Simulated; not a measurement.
**C7H4NO (cn): levels of theory**

Aim: for C7H4NO (cn), compare levels of theory; the runs are relaxing the atoms and single point.

Computed with an electronic-structure code (DFT PBE0, Gaussian basis def2-TZVPD, and further levels as typed in the inputs, unless a step's input says otherwise).

## (1) Starting point

Bond lengths: O1–C2 1.363 Å, C2–C3 1.391 Å, C3–C4 1.396 Å, C4–C5 1.399 Å, C5–C6 1.434 Å, C6–N7 1.161 Å, C5–C8 1.401 Å, C2–C9 1.392 Å, C8–C9 1.398 Å, C3–H10 1.087 Å, C4–H11 1.088 Å, C8–H12 1.089 Å, C9–H13 1.086 Å. Angles (14 of 19 angles, heavy atoms first): O1–C2–C3 117.6°, O1–C2–C9 121.4°, C3–C2–C9 120.9°, C2–C3–C4 119.7°, C3–C4–C5 120.0°, C4–C5–C6 120.1°, C4–C5–C8 119.8°, C6–C5–C8 120.1°, C5–C6–N7 179.8°, C5–C8–C9 120.2°, C2–C9–C8 119.4°, C2–C3–H10 120.0°, C4–C3–H10 120.3°, C3–C4–H11 119.4°.

Structure file:

```xyz
13

O     2.8122   -0.0843   -0.1775
C     1.4526   -0.0471   -0.0940
C     0.7397   -1.0644   -0.7196
C    -0.6553   -1.0692   -0.6616
C    -1.3302   -0.0529    0.0241
C    -2.7626   -0.0544    0.0858
N    -3.9221   -0.0520    0.1381
C    -0.6012    0.9663    0.6502
C     0.7953    0.9701    0.5915
H     1.2691   -1.8511   -1.2507
H    -1.2071   -1.8680   -1.1532
H    -1.1159    1.7617    1.1863
H     1.3467    1.7667    1.0817
```

## (2) Relaxing the atoms: C7H4NO (cn), charge -1

File input.yaml:

```yaml
crystal:
  periodic: [false, false, false]
  atoms:
    - { symbol: O, position_ang: [2.81216, -0.08433, -0.17753] }
    - { symbol: C, position_ang: [1.45263, -0.04714, -0.09402] }
    - { symbol: C, position_ang: [0.73966, -1.06438, -0.71956] }
    - { symbol: C, position_ang: [-0.65535, -1.06919, -0.6616] }
    - { symbol: C, position_ang: [-1.33017, -0.0529, 0.02406] }
    - { symbol: C, position_ang: [-2.76261, -0.05439, 0.0858] }
    - { symbol: "N", position_ang: [-3.92207, -0.05205, 0.13806] }
    - { symbol: C, position_ang: [-0.60119, 0.96632, 0.65019] }
    - { symbol: C, position_ang: [0.79525, 0.97009, 0.5915] }
    - { symbol: H, position_ang: [1.26914, -1.85112, -1.25066] }
    - { symbol: H, position_ang: [-1.20713, -1.86801, -1.15319] }
    - { symbol: H, position_ang: [-1.11594, 1.76174, 1.18625] }
    - { symbol: H, position_ang: [1.34666, 1.76673, 1.08169] }
total_charge: -1
basis:
  gaussian: { orbitals: def2-TZVPD }
hamiltonian:
  xc: pbe0
relax:
  f_tol: 0.004
  max_steps: 80
output:
  orbitals: {}
```

On the command line:

```console
$ dft run input.yaml --threads 8 --pin off --max-ram 24576MiB --backend cpu --events-out ev --progress --plain --runs-dir out
```

What it wrote, shortened:

```text
Warning: RAYON_NUM_THREADS=8 ignored (pool sized by the plan → 8); use --threads N
[...]
Functional definition: PBE0
[...]
1785 factors; their error is unknown
[...]
mean field -10853.22678701 eV, -398.8487278414 hartree, gradient 2.5e-5 eV, S^2 0.000000; 0 other end points of the search recorded, 0 dependent functions left out
[...]
reference -10853.22683162 eV, -398.8487294805 hartree; 31, 31 occupied and 341, 341 virtual orbitals, 1785 factors
relax step   1: F+E_penalty+E_count = -10853.22678701 eV  Δ(F+E_penalty+E_count) = +0.000e0 eV  max|allowed force component| = 6.638e0 eV/Å  Δτ_max = 0.0000 Å  (37 SCF iters, accepted)
[...]
relax step   6: F+E_penalty+E_count = -10853.66656593 eV  Δ(F+E_penalty+E_count) = -5.036e-6 eV  max|allowed force component| = 1.039e-2 eV/Å  Δτ_max = 0.0009 Å  (42 SCF iters, accepted)
[...]
relax step   7: F+E_penalty+E_count = -10853.66657123 eV  Δ(F+E_penalty+E_count) = -5.301e-6 eV  max|allowed force component| = 7.966e-4 eV/Å  Δτ_max = 0.0005 Å  (42 SCF iters, accepted)
1785 factors; their error is unknown
mean field -10853.66657123 eV, -398.8648896134 hartree, gradient 1.3e-5 eV, S^2 0.000000; 1 other end points of the search recorded, 0 dependent functions left out
[...]
reference -10853.66661630 eV, -398.8648912695 hartree; 31, 31 occupied and 341, 341 virtual orbitals, 1785 factors
Total energy: -10853.66661630 eV, -398.8648912695 hartree
Atom 0 at     2.784189    -0.050905    -0.154728 Å, force    -0.000121    -0.000012     0.000050 eV/Å
Atom 1 at     1.534731    -0.051450    -0.100373 Å, force     0.000194     0.000011    -0.000073 eV/Å
Atom 2 at     0.721405    -1.070525    -0.722714 Å, force    -0.000069    -0.000243    -0.000197 eV/Å
Atom 3 at    -0.646060    -1.065761    -0.659789 Å, force    -0.000665     0.000154     0.000181 eV/Å
Atom 4 at    -1.348115    -0.052709     0.025004 Å, force     0.000645     0.000065     0.000008 eV/Å
Atom 5 at    -2.756347    -0.053272     0.086281 Å, force    -0.000795     0.000055    -0.000222 eV/Å
Atom 6 at    -3.915993    -0.053676     0.136723 Å, force     0.000797    -0.000123     0.000037 eV/Å
Atom 7 at    -0.590133     0.960990     0.646270 Å, force    -0.000550    -0.000033     0.000022 eV/Å
Atom 8 at     0.777626     0.966949     0.590257 Å, force    -0.000018     0.000281     0.000141 eV/Å
Atom 9 at     1.244556    -1.859368    -1.254936 Å, force     0.000027     0.000075     0.000064 eV/Å
Atom 10 at    -1.214297    -1.855132    -1.144586 Å, force     0.000283     0.000292     0.000240 eV/Å
Atom 11 at    -1.114826     1.749924     1.178537 Å, force     0.000240    -0.000354    -0.000148 eV/Å
Atom 12 at     1.344305     1.756303     1.075045 Å, force     0.000031    -0.000168    -0.000103 eV/Å
Dipole moment:    -0.182600    -0.000107     0.007921 e Å
```

Wall time 38 s (8 threads of Intel Xeon 6975P-C (Granite Rapids), shared host); peak memory 1.8 GiB.

The steps of the relaxation:

| step | energy from step 1 (eV) | largest force component (eV/Å) |
| --- | --- | --- |
| 1 | 0.0000 | 6.6384 |
| 2 | -0.3099 | 3.9279 |
| 3 | -0.4273 | 1.2918 |
| 4 | -0.4392 | 0.1513 |
| 5 | -0.4398 | 0.0101 |
| 6 | -0.4398 | 0.0104 |
| 7 | -0.4398 | 0.0008 |

Step 1 is the start.

Before: Bond lengths: O1–C2 1.363 Å, C2–C3 1.391 Å, C3–C4 1.396 Å, C4–C5 1.399 Å, C5–C6 1.434 Å, C6–N7 1.161 Å, C5–C8 1.401 Å, C2–C9 1.392 Å, C8–C9 1.398 Å, C3–H10 1.087 Å, C4–H11 1.088 Å, C8–H12 1.089 Å, C9–H13 1.086 Å. Angles (14 of 19 angles, heavy atoms first): O1–C2–C3 117.6°, O1–C2–C9 121.4°, C3–C2–C9 120.9°, C2–C3–C4 119.7°, C3–C4–C5 120.0°, C4–C5–C6 120.1°, C4–C5–C8 119.8°, C6–C5–C8 120.1°, C5–C6–N7 179.8°, C5–C8–C9 120.2°, C2–C9–C8 119.4°, C2–C3–H10 120.0°, C4–C3–H10 120.3°, C3–C4–H11 119.4°.

After: Bond lengths: O1–C2 1.251 Å, C2–C3 1.445 Å, C3–C4 1.369 Å, C4–C5 1.410 Å, C5–C6 1.410 Å, C6–N7 1.161 Å, C5–C8 1.410 Å, C2–C9 1.445 Å, C8–C9 1.369 Å, C3–H10 1.086 Å, C4–H11 1.087 Å, C8–H12 1.087 Å, C9–H13 1.086 Å. Angles (14 of 19 angles, heavy atoms first): O1–C2–C3 123.0°, O1–C2–C9 123.0°, C3–C2–C9 114.1°, C2–C3–C4 122.7°, C3–C4–C5 121.5°, C4–C5–C6 121.2°, C4–C5–C8 117.6°, C6–C5–C8 121.2°, C5–C6–N7 180.0°, C5–C8–C9 121.5°, C2–C9–C8 122.7°, C2–C3–H10 116.9°, C4–C3–H10 120.4°, C3–C4–H11 120.0°.

## (3) Single point: MP2 on Hartree-Fock, Gaussian basis aug-cc-pVDZ

It takes the final geometry of step 2.

File input.yaml:

```yaml
crystal:
  periodic: [false, false, false]
  atoms:
    - { symbol: O, position_ang: [2.78418934, -0.05090454, -0.15472767] }
    - { symbol: C, position_ang: [1.53473084, -0.0514497, -0.10037277] }
    - { symbol: C, position_ang: [0.72140503, -1.07052456, -0.72271444] }
    - { symbol: C, position_ang: [-0.6460598, -1.06576097, -0.65978923] }
    - { symbol: C, position_ang: [-1.34811537, -0.05270892, 0.02500449] }
    - { symbol: C, position_ang: [-2.75634691, -0.05327206, 0.08628091] }
    - { symbol: "N", position_ang: [-3.91599308, -0.05367616, 0.13672265] }
    - { symbol: C, position_ang: [-0.59013347, 0.96099049, 0.64626971] }
    - { symbol: C, position_ang: [0.77762571, 0.96694921, 0.5902567] }
    - { symbol: H, position_ang: [1.24455566, -1.85936785, -1.25493623] }
    - { symbol: H, position_ang: [-1.2142972, -1.85513208, -1.14458645] }
    - { symbol: H, position_ang: [-1.11482614, 1.74992421, 1.17853732] }
    - { symbol: H, position_ang: [1.34430539, 1.75630294, 1.07504502] }
total_charge: -1
basis:
  gaussian: { orbitals: aug-cc-pVDZ }
correlation:
  method: mp2
```

On the command line:

```console
$ dft run input.yaml --threads 8 --pin off --max-ram 24576MiB --backend cpu --events-out ev --progress --plain --runs-dir out
```

What it wrote:

```text
Warning: RAYON_NUM_THREADS=8 ignored (pool sized by the plan → 8); use --threads N
Engine: dft, x86_64-unknown-linux-gnu
Functional definition: HF
  exchange = exact_x
  correlation = 0
2461 factors; integrals over basis functions are off by at most 1.2e-3 eV
mean field evaluation 1: about -10791.8449 eV, gradient 4.5e1 eV
mean field evaluation 2: about -10791.8651 eV, gradient 4.5e1 eV
mean field evaluation 4: about -10797.2801 eV, gradient 7.7e0 eV
mean field evaluation 8: about -10797.4707 eV, gradient 6.8e-1 eV
mean field -10797.47585342 eV, -396.7999188211 hartree, gradient 3.0e-6 eV, S^2 0.000000; 0 other end points of the search recorded, 0 dependent functions left out
9 core orbitals not correlated: weight in the atoms' cores, before any rotation towards them, 1.000 or more for the frozen orbitals, at most 0.000 for the correlated occupied ones
reference -10797.47585342 eV, -396.7999188211 hartree; 22, 22 occupied and 212, 212 virtual orbitals, 2461 factors
second order -35.22807626 eV of doubles, -0.00000000 eV of singles
Total energy: -10832.70392967 eV, -398.0945267451 hartree
```

It took 3.8 s on 8 threads of Intel Xeon 6975P-C (Granite Rapids), shared host; peak memory 1 GiB.

## (4) Single point: MP2 on Hartree-Fock, Gaussian basis aug-cc-pVTZ

It takes the final geometry of step 2.

Changes to input.yaml since step 3:

```diff
@@ -18,3 +18,3 @@
 basis:
-  gaussian: { orbitals: aug-cc-pVDZ }
+  gaussian: { orbitals: aug-cc-pVTZ }
 correlation:
```

On the command line:

```console
$ dft run input.yaml --threads 8 --pin off --max-ram 24576MiB --backend cpu --events-out ev --progress --plain --runs-dir out
```

What it wrote:

```text
Warning: RAYON_NUM_THREADS=8 ignored (pool sized by the plan → 8); use --threads N
[... 4 set-up lines as earlier in the session ...]
2984 factors; integrals over basis functions are off by at most 1.4e-3 eV
mean field evaluation 1: about -10793.7973 eV, gradient 4.7e1 eV
mean field evaluation 2: about -10794.0937 eV, gradient 4.7e1 eV
mean field evaluation 4: about -10799.6325 eV, gradient 8.0e0 eV
mean field evaluation 8: about -10799.8335 eV, gradient 7.1e-1 eV
mean field evaluation 16: about -10799.8389 eV, gradient 1.4e-6 eV
mean field -10799.83892416 eV, -396.8867600691 hartree, gradient 1.4e-6 eV, S^2 0.000000; 0 other end points of the search recorded, 0 dependent functions left out
9 core orbitals not correlated: weight in the atoms' cores, before any rotation towards them, 1.000 or more for the frozen orbitals, at most 0.000 for the correlated occupied ones
reference -10799.83892416 eV, -396.8867600691 hartree; 22, 22 occupied and 475, 475 virtual orbitals, 2984 factors
second order -41.99959535 eV of doubles, -0.00000000 eV of singles
Total energy: -10841.83851951 eV, -398.4302167300 hartree
```

Wall time 15 s (8 threads of Intel Xeon 6975P-C (Granite Rapids), shared host); peak memory 4 GiB.

## (5) Single point: CCSD(T) on Hartree-Fock, Gaussian basis aug-cc-pVDZ

It takes the final geometry of step 2.

Changes to input.yaml since step 4:

```diff
@@ -18,4 +18,6 @@
 basis:
-  gaussian: { orbitals: aug-cc-pVTZ }
+  gaussian: { orbitals: aug-cc-pVDZ }
 correlation:
-  method: mp2
+  method: ccsd_t
+output:
+  orbitals: {}
```

On the command line:

```console
$ dft run input.yaml --threads 8 --pin off --max-ram 24576MiB --backend cpu --events-out ev --progress --plain --runs-dir out
```

What it wrote, shortened:

```text
Warning: RAYON_NUM_THREADS=8 ignored (pool sized by the plan → 8); use --threads N
[...]
[... 1 set-up line as earlier in the session ...]
[...]
2461 factors; integrals over basis functions are off by at most 1.2e-3 eV
[...]
mean field -10797.47585342 eV, -396.7999188211 hartree, gradient 3.0e-6 eV, S^2 0.000000; 0 other end points of the search recorded, 0 dependent functions left out
9 core orbitals not correlated: weight in the atoms' cores, before any rotation towards them, 1.000 or more for the frozen orbitals, at most 0.000 for the correlated occupied ones
reference -10797.47585342 eV, -396.7999188211 hartree; 22, 22 occupied and 212, 212 virtual orbitals, 2461 factors
second order -35.22807626 eV of doubles, -0.00000000 eV of singles
cycle   1  -34.49969503 eV  change    7.3e-1 eV  update   1.7e-1
[...]
cycle  12  -35.82778192 eV  change    4.0e-6 eV  update   2.3e-5
[...]
perturbative correction -1.78243822 eV, -0.0655033963 hartree
Total energy: -10835.08607355 eV, -398.1820689179 hartree
```

Wall time 49 s (8 threads of Intel Xeon 6975P-C (Granite Rapids), shared host); peak memory 7 GiB.

## (6) The runs side by side

```
step                                                level  energy (eV)  charge  2S+1 typed  ⟨S²⟩  dipole (D)   time
   2                      PBE0, Gaussian basis def2-TZVPD   -10853.667      -1           1  0.00         n/a   38 s
   3      MP2 on Hartree-Fock, Gaussian basis aug-cc-pVDZ   -10832.704      -1           1  0.00         n/a  3.8 s
   4      MP2 on Hartree-Fock, Gaussian basis aug-cc-pVTZ   -10841.839      -1           1  0.00         n/a   15 s
   5  CCSD(T) on Hartree-Fock, Gaussian basis aug-cc-pVDZ   -10835.086      -1           1  0.00         n/a   49 s
```

Totals of different systems or levels have different zeros; only balanced differences at one level mean anything.

**Reading.** The rows set the runs side by side; convergence of the settings was not tested in this session.
